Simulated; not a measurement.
# K3Sr: a trial structure relaxed, part 3 of 3

Aim: relax K3Sr from this start, Cu3Au (L1_2) type (Pm-3m, No. 221), and see where it ends.

DFT r2SCAN, scalar-relativistic, plane waves, PAW. The steps go on from the part before.

**4. Second relaxation**

input.yaml

```yaml
crystal:
  lattice:
    - [6.5622464567, 0.0, 0.0]
    - [0.0, 6.5622464567, 0.0]
    - [0.0, 0.0, 6.5622464567]
  atoms:
    - { symbol: K, position: [0.0, 0.5, 0.5] }
    - { symbol: K, position: [0.5, 0.0, 0.5] }
    - { symbol: K, position: [0.5, 0.5, 0.0] }
    - { symbol: Sr, position: [0.0, 0.0, 0.0] }
basis:
  ecutwfc: 500
kpoints:
  mp_grid: { grid: [8, 8, 8] }
hamiltonian:
  xc: r2scan
scf:
  occupations: { method: gaussian, width: 0.1 }
output:
  forces: true
  stress: true
  eigenvalues: true
relax:
  adjacent_minimum: "off"
  f_tol: 0.01
  max_steps: 80
  cell: { stress_tol: 0.05 }
```

Launch:

```
$ dft run input.yaml --threads 1 --pin off --max-ram 2560MiB --backend cpu --events-out ev --progress --plain --runs-dir out
```

Log, cut to the lines that bear on the results:

```text
Warning: RAYON_NUM_THREADS=1 ignored (pool sized by the plan → 1); use --threads N
[...]
Pseudopotentials: kind: paw
Pseudopotential: K, paw, valence charge 9, recommended cutoff 500 eV (meta_gga), K.paw
Pseudopotential: Sr, paw, valence charge 10, recommended cutoff 500 eV (meta_gga), Sr.paw
Functional definition: r2SCAN
[...]
Crystal: 4 atoms, lattice volume = 282.591 Å³
[...]
[... band rows left out ...]
[...]
--- Relaxed structure (1 steps of the walk, 1 accepted, 1 SCFs on fresh bases) ---
  F+E_penalty+E_count = -8182.10552479 eV   max|allowed force component| = 2.837e-29 eV/Å   (the final SCF, on the basis selected at the relaxed cell)
  cell:  # Å, volume = 282.5905 Å³
    - [6.5622464567, 0.0, 0.0]
    - [0.0, 6.5622464567, 0.0]
    - [0.0, 0.0, 6.5622464567]
  atoms:
    - { symbol: K, position: [0.0, 0.5, 0.5] }
    - { symbol: K, position: [0.5, 0.0, 0.5] }
    - { symbol: K, position: [0.5, 0.5, 0.0] }
    - { symbol: Sr, position: [0.0, 0.0, 0.0] }
```

Run time: 33 s. Hardware: 1 thread of Intel Xeon 6975P-C (Granite Rapids), shared host; peak memory 1.1 GiB.

The steps of the relaxation:

| step | E - E(step 1) (eV/cell) | largest force component (eV/Å) | pressure (GPa) | volume (Å³) |
| --- | --- | --- | --- | --- |
| 1 | 0.0000 | 0.0000 | 0.00 | 282.59 |
| 2 | 0.0000 | 0.0000 | 0.00 | 282.59 |

Step 1 is the start. Step 2 repeats the geometry before it on a plane-wave basis chosen anew for that cell, so its energy need not be comparable with the rows above.

|  | before | after | change |
| --- | --- | --- | --- |
| a (Å) | 6.562 | 6.562 | 0.0 % |
| b (Å) | 6.562 | 6.562 | 0.0 % |
| c (Å) | 6.562 | 6.562 | 0.0 % |
| volume (Å³/atom) | 70.65 | 70.65 | 0.0 % |
| shortest distance (Å) | 4.640 | 4.640 | 0.0 % |
| space group (0.01 Å) | Pm-3m | Pm-3m | same |

Forces and stress were held to the start's 48 operations: a distortion of lower symmetry was not tested.

**5. Results**

The summary covers parts 1 to 3. Changes of volume or cell count from the first structure of part 1.

Formation energies count from the elements, computed with the same settings in runs not shown here.

| quantity | value |
| --- | --- |
| cell | a = 6.562 Å, b = 6.562 Å, c = 6.562 Å, α = 90.00°, β = 90.00°, γ = 90.00° |
| space group | Pm-3m (No. 221) |
| volume | 70.65 Å³/atom |
| gap on the mesh | none (metal) |
| formation energy from the elements | +0.114 eV/atom |

What this shows: The space group stayed Pm-3m, and from the first guess the volume went from 56.30 to 70.65 Å³/atom. The formation energy of +0.11 eV/atom is positive, so the elements lie lower than this structure; another structure of the compound can lie lower.
